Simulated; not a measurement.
Task: a geometry optimisation of C3H8OSi, SMILES C=C[SiH2]OC, with the program, Python API. Give the script and its output. Use: B3LYP, def2-SVP basis, multiplicity 1, D3BJ dispersion.

```yaml
atoms:
  - { symbol: C, position_ang: [-1.7515, 0.6909, 0.9045] }
  - { symbol: C, position_ang: [-0.8195, -0.0675, 1.3231] }
  - { symbol: Si, position_ang: [0.9041, -0.0325, 0.7643] }
  - { symbol: O, position_ang: [1.1814, 0.5340, -0.7848] }
  - { symbol: C, position_ang: [0.7518, -0.3450, -1.8675] }
  - { symbol: H, position_ang: [-1.6342, 1.5242, 0.1442] }
  - { symbol: H, position_ang: [-2.7810, 0.6383, 1.2894] }
  - { symbol: H, position_ang: [-0.9867, -0.8029, 2.0666] }
  - { symbol: H, position_ang: [1.7238, 0.8503, 1.7305] }
  - { symbol: H, position_ang: [1.4889, -1.4071, 0.8782] }
  - { symbol: H, position_ang: [1.3519, -1.2465, -1.8295] }
  - { symbol: H, position_ang: [-0.2950, -0.5899, -1.7990] }
  - { symbol: H, position_ang: [0.8862, 0.2188, -2.8052] }
```

`opt_c3h8osi.py`
```python
"""Minimum-energy structure of C3H8OSi."""

import dft as az
import numpy as np


def main() -> None:
    system = (
        az.Crystal.molecule()
        .atom("C", (-1.7515, 0.6909, 0.9045))
        .atom("C", (-0.8195, -0.0675, 1.3231))
        .atom("Si", (0.9041, -0.0325, 0.7643))
        .atom("O", (1.1814, 0.534, -0.7848))
        .atom("C", (0.7518, -0.345, -1.8675))
        .atom("H", (-1.6342, 1.5242, 0.1442))
        .atom("H", (-2.781, 0.6383, 1.2894))
        .atom("H", (-0.9867, -0.8029, 2.0666))
        .atom("H", (1.7238, 0.8503, 1.7305))
        .atom("H", (1.4889, -1.4071, 0.8782))
        .atom("H", (1.3519, -1.2465, -1.8295))
        .atom("H", (-0.295, -0.5899, -1.799))
        .atom("H", (0.8862, 0.2188, -2.8052))
    )

    calc = (
        system.calculation()
        .basis(gaussian="def2-SVP")
        .functional("B3LYP", dispersion="d3bj")
    )
    symbols = [site.symbol for site in system.cartesian_sites]
    start = np.array([site.position_ang for site in system.cartesian_sites], dtype=float)
    def progress(event):
        if event["event"] == "relax_step":
            row = event["data"]
            print(f"step {row['step']:3d}  E = {row['lagrangian_ev']:.6f} eV  max force {row['allowed_force_max_ev_ang']:.4f} eV/A")


    r = calc.relax(force_tolerance=0.005, max_steps=100).session().plan().execute(on_event=progress).report
    end = np.array(r["positions_ang"])

    for key in ("converged", "free_energy_ev", "reference_energy_ev", "n_frozen", "n_occupied", "n_virtual"):
        print(f"{key:22s} {r[key]}")

    print("bond        before    after (A)")
    for i, j in [(0, 1), (0, 5), (0, 6), (1, 2), (1, 7), (2, 3), (2, 8), (2, 9), (3, 4), (4, 10), (4, 11), (4, 12)]:
        d0, d1 = (np.linalg.norm(xyz[i] - xyz[j]) for xyz in (start, end))
        print(f"{symbols[i]}{i}-{symbols[j]}{j}".ljust(10), f"{d0:8.4f} {d1:8.4f}")


if __name__ == "__main__":
    main()
```

Running `python opt_c3h8osi.py` prints:
```text
step   1  E = -13160.407352 eV  max force 3.9038 eV/A
step   2  E = -13160.746131 eV  max force 0.9644 eV/A
step   3  E = -13160.771944 eV  max force 0.9014 eV/A
step   4  E = -13160.794045 eV  max force 0.3364 eV/A
step   5  E = -13160.833427 eV  max force 0.2036 eV/A
step   6  E = -13160.836565 eV  max force 0.0871 eV/A
step   7  E = -13160.835416 eV  max force 0.1130 eV/A
step   8  E = -13160.839721 eV  max force 0.0305 eV/A
step   9  E = -13160.840182 eV  max force 0.0606 eV/A
step  10  E = -13160.841494 eV  max force 0.0231 eV/A
step  11  E = -13160.841358 eV  max force 0.0645 eV/A
step  12  E = -13160.841776 eV  max force 0.0196 eV/A
step  13  E = -13160.842109 eV  max force 0.0321 eV/A
step  14  E = -13160.842358 eV  max force 0.0551 eV/A
step  15  E = -13160.842552 eV  max force 0.0262 eV/A
step  16  E = -13160.842589 eV  max force 0.0136 eV/A
step  17  E = -13160.842606 eV  max force 0.0106 eV/A
step  18  E = -13160.842615 eV  max force 0.0066 eV/A
step  19  E = -13160.842617 eV  max force 0.0028 eV/A
converged              True
free_energy_ev         -13160.842879250538
reference_energy_ev    -13160.374042239717
n_frozen               0
n_occupied             [24, 24]
n_virtual              [90, 90]
bond        before    after (A)
C0-C1        1.2724   1.3404
C0-H5        1.1341   1.0959
C0-H6        1.1004   1.0960
C1-Si2       1.8123   1.8717
C1-H7        1.0590   1.0991
Si2-O3       1.6726   1.6692
Si2-H8       1.5443   1.4875
Si2-H9       1.4982   1.4973
O3-C4        1.4593   1.4091
C4-H10       1.0836   1.1065
C4-H11       1.0772   1.1057
C4-H12       1.1024   1.1014
```

Reading the output:
- These settings explore the input space; basis and method may be short of convergence.
- The end point is the stationary point reached from this start; no frequency run checks that it is a minimum, and the basis set is modest.
- Total less reference energy is the dispersion correction.
- b3lyp holds the VWN-RPA fit, as in Gaussian; the form of ORCA and Turbomole is b3lyp5.
- Wall time of the script: 100 s on 1 thread of Intel(R) Xeon(R) Platinum 8488C (Sapphire Rapids), with other jobs on the host, peak memory 0.34 GiB.

(Lines on the test bed's own set-up are left out of the output.)
